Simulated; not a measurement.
# Cl3H3HfO: a barrier at many levels of theory

How high is the barrier of this step (Hf1–H7 formed, O2–H6 formed, Hf1–O2 loosened, H6–H7 broken), and how far do cheaper methods land from CCSD(T)?

The runs use an electronic-structure code, Gaussian basis; single points in def2-TZVPP on PBE0-D4/def2-TZVP structures.

Levels: SPW92, PBE-D4, BLYP-D4, r2SCAN-D4, B97M-V, PBE0-D4, B3LYP-D4, r2SCAN0-D4, BHLYP-D4, CAM-B3LYP-D4, wB97X-V, wB97M-V, B2PLYP, PBE-QIDH, RPA on PBE, Hartree-Fock, MP2, CCSD, CCSD(T). The reference is CCSD(T) at the basis limit, from triple and quadruple zeta. Zero-point energies come from PBE0-D4 vibrations.

Cores are frozen in the correlated methods. Core potentials replace the inner electrons past krypton, and spin-orbit coupling is left out. B3LYP uses VWN-RPA correlation. B2PLYP carries no dispersion term here.

80 further runs of the same task are left out: 80 set aside as unsound or not needed.

**1. The three structures**

Charge 0, multiplicity 1. The folders r, ts and p hold the start, the saddle and the end; their coordinates stand in the first inputs.

```csv
pair,r (Å),ts (Å),p (Å)
Hf1–H7,3.583,2.008,1.845
O2–H6,3.412,1.199,0.962
Hf1–O2,1.881,2.133,2.328
H6–H7,0.747,1.058,2.337
```

**2. SPW92/def2-TZVPP**

The input, r/in.yaml:

```yaml
crystal:
  periodic: [false, false, false]
  atoms:
    - {symbol: Hf, position_ang: [-0.193492, -0.393935, -0.932884]}
    - {symbol: O, position_ang: [0.908513, -1.148398, 0.392079]}
    - {symbol: Cl, position_ang: [-0.185664, -1.793847, -2.803135]}
    - {symbol: Cl, position_ang: [-2.378680, -0.204135, -0.122857]}
    - {symbol: Cl, position_ang: [0.634486, 1.706607, -1.541265]}
    - {symbol: H, position_ang: [-0.409823, 1.484255, 2.116066]}
    - {symbol: H, position_ang: [0.159101, 1.869289, 1.822494]}
    - {symbol: H, position_ang: [1.465657, -1.519737, 1.069601]}
basis:
  gaussian: {orbitals: def2-TZVPP}
hamiltonian: {xc: lda}
```

The input, ts/in.yaml:

```yaml
crystal:
  periodic: [false, false, false]
  atoms:
    - {symbol: Hf, position_ang: [-0.383834, 0.173155, -0.526296]}
    - {symbol: O, position_ang: [0.409824, -0.898861, 1.138448]}
    - {symbol: Cl, position_ang: [0.731123, -1.250986, -2.015646]}
    - {symbol: Cl, position_ang: [-2.654184, -0.278398, -0.355284]}
    - {symbol: Cl, position_ang: [-0.214921, 2.203222, -1.680242]}
    - {symbol: H, position_ang: [0.578990, 0.274167, 1.317434]}
    - {symbol: H, position_ang: [0.356868, 1.256565, 0.993592]}
    - {symbol: H, position_ang: [1.176234, -1.478765, 1.128094]}
basis:
  gaussian: {orbitals: def2-TZVPP}
hamiltonian: {xc: lda}
```

The input, p/in.yaml:

```yaml
crystal:
  periodic: [false, false, false]
  atoms:
    - {symbol: Hf, position_ang: [-0.358350, 0.449244, -0.605007]}
    - {symbol: O, position_ang: [0.362057, -0.909170, 1.143569]}
    - {symbol: Cl, position_ang: [1.065371, -1.062423, -1.761705]}
    - {symbol: Cl, position_ang: [-2.557778, -0.186330, -0.142590]}
    - {symbol: Cl, position_ang: [-0.542508, 2.201135, -2.128139]}
    - {symbol: H, position_ang: [0.729921, -0.428750, 1.892049]}
    - {symbol: H, position_ang: [0.327513, 1.546783, 0.710518]}
    - {symbol: H, position_ang: [0.973873, -1.610389, 0.891405]}
basis:
  gaussian: {orbitals: def2-TZVPP}
hamiltonian: {xc: lda}
```

Each run has its own folder and the same command.

On the command line:

```console
> dft run in.yaml --threads 8 --pin off --events-out ev --progress --plain --max-ram 19148MiB
```

After this run come: PBE-D4/def2-TZVPP; BLYP-D4/def2-TZVPP; r2SCAN-D4/def2-TZVPP; B97M-V/def2-TZVPP; PBE0-D4/def2-TZVPP; B3LYP-D4/def2-TZVPP; r2SCAN0-D4/def2-TZVPP; BHLYP-D4/def2-TZVPP; CAM-B3LYP-D4/def2-TZVPP; wB97X-V/def2-TZVPP; wB97M-V/def2-TZVPP; B2PLYP/def2-TZVPP; PBE-QIDH/def2-TZVPP; RPA on PBE/def2-TZVPP; CCSD(T)/def2-TZVPP; MP2/def2-QZVPP; SPW92/def2-SVP; PBE-D4/def2-SVP; PBE0-D4/def2-SVP; wB97M-V/def2-SVP; CCSD(T)/def2-SVP; Vibrations of the start structure; Vibrations of the end structure.

Q: Predict the outcome of this session. Wanted: barrier, CCSD(T)/CBS; reverse barrier, CCSD(T)/CBS; step energy, CCSD(T)/CBS; barrier with zero-point energy; step energy with zero-point energy; imaginary mode at the saddle; largest T1 diagnostic.

The runs gave:

| quantity | value |
| --- | --- |
| barrier, CCSD(T)/CBS | 1.544 eV |
| reverse barrier, CCSD(T)/CBS | 0.549 eV |
| step energy, CCSD(T)/CBS | +0.995 eV |
| barrier with zero-point energy | 1.634 eV |
| step energy with zero-point energy | +1.199 eV |
| imaginary mode at the saddle | 1120i cm⁻¹ |
| largest T1 diagnostic | 0.015 |

**Reading.** The functionals run from wB97X-V, off by -0.001 eV, to SPW92, off by -0.614 eV, against CCSD(T)/CBS. Mean unsigned error by rung: LDA 0.614, GGA 0.105, meta-GGA 0.128, hybrid 0.096, range-separated hybrid 0.009, double hybrid 0.052 eV. PBE-D4 gives a barrier 0.208 eV too low, outside chemical accuracy (1 kcal/mol, 0.043 eV). The barrier rises with the share of exact exchange, from BLYP-D4 through B3LYP-D4 to BHLYP-D4 (+0.002, +0.028, +0.117 eV). Hartree-Fock, with no correlation, is off by +0.431 eV. Zero-point motion raises the barrier by 0.090 eV.

Cost: 151 of the runs behind this (inputs of 2 to 8 atoms) took 0.1 s to 2.4 min of wall time each (median 2 s), on 8 threads of Arm Neoverse V2. For example: CCSD(T)/def2-QZVPP (2 runs, 2 to 3 atoms), 0.15 to 0.6 s each; BLYP-D4/def2-TZVPP (7 runs, 2 to 8 atoms), 0.1 to 1.6 s each; CAM-B3LYP-D4/def2-TZVPP (7 runs, 2 to 8 atoms), 0.1 to 2.4 s each; B97M-V/def2-TZVPP (7 runs, 2 to 8 atoms), 0.15 to 7 s each; wB97M-V/def2-TZVPP (7 runs, 2 to 8 atoms), 0.15 to 7 s each; CCSD(T)/def2-TZVPP (7 runs, 2 to 8 atoms), 0.1 s to 2.4 min each. Each time covers all that its run computed. The hosts were shared, so the times are rough. The program was a development build.
